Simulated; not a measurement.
This script makes vertical energies of changing the electron count of C2H6GeS, SMILES C[CH2][Ge][SH] with the program's Python interface.

Script `run_ip.py`:
```python
import dft as az
from ase import Atoms


def single_point(molecule, charge=0, unpaired=0):
    calc = molecule.calculation().basis(gaussian="def2-SVPD").functional("cam_b3lyp")
    if charge:
        calc = calc.charge(charge)
    if unpaired:
        calc = calc.spin("collinear", total=unpaired)
    return calc.run(threads=1, pin="off").report["free_energy_ev"]

atoms = Atoms(["C", "C", "Ge", "S", "H", "H", "H", "H", "H", "H"], positions=[
    (-0.9183, 0.4977, 0.006),
    (-0.3861, -0.7296, 0.5957),
    (1.5148, -0.5564, 0.8093),
    (2.6045, -0.3257, -1.1603),
    (-2.0664, 0.4306, -0.1139),
    (-0.7436, 1.4304, 0.6435),
    (-0.5166, 0.7209, -1.013),
    (-0.8065, -0.8972, 1.5817),
    (-0.5915, -1.5727, -0.0266),
    (1.9927, 0.9508, -1.3195),
])
mol = az.Crystal.molecule_from_ase(atoms)

parent = single_point(mol, 0, 0)
cation = single_point(mol, 1, 1)
print(f"E(N)   = {parent:.5f} eV")
print(f"E(N-1) = {cation:.5f} eV  (1 unpaired)")
print(f"vertical ionisation energy {cation - parent:.3f} eV")
anion = single_point(mol, -1, 1)
print(f"E(N+1) = {anion:.5f} eV  (1 unpaired)")
print(f"vertical electron affinity {parent - anion:.3f} eV" + ("" if anion < parent else " (unbound in this basis)"))
print(f"fundamental gap IP - EA = {cation + anion - 2 * parent:.3f} eV")
```

What does it cost to change the electron count at this fixed geometry?

At this unrelaxed geometry removing an electron costs 7.88 eV and adding one releases 0.94 eV.

The output:

Output of `python run_ip.py`:
```text
E(N)   = -69515.20886 eV
E(N-1) = -69507.33347 eV  (1 unpaired)
vertical ionisation energy 7.875 eV
E(N+1) = -69516.14722 eV  (1 unpaired)
vertical electron affinity 0.938 eV
fundamental gap IP - EA = 6.937 eV
```

Notes:
- Total energies depend on the basis set; only differences at equal settings carry meaning.
- The geometry is a force-field or estimated start, not a minimum of this method, and the basis set is short of its limit. All parts are taken at fixed geometry, without zero-point energy. At an unrelaxed start these energies can be a whole eV from those at the minimum, and a small affinity can change sign.
- Finished in 39 s on 1 thread of Arm Neoverse V2 (shared host), peak memory 0.76 GiB.
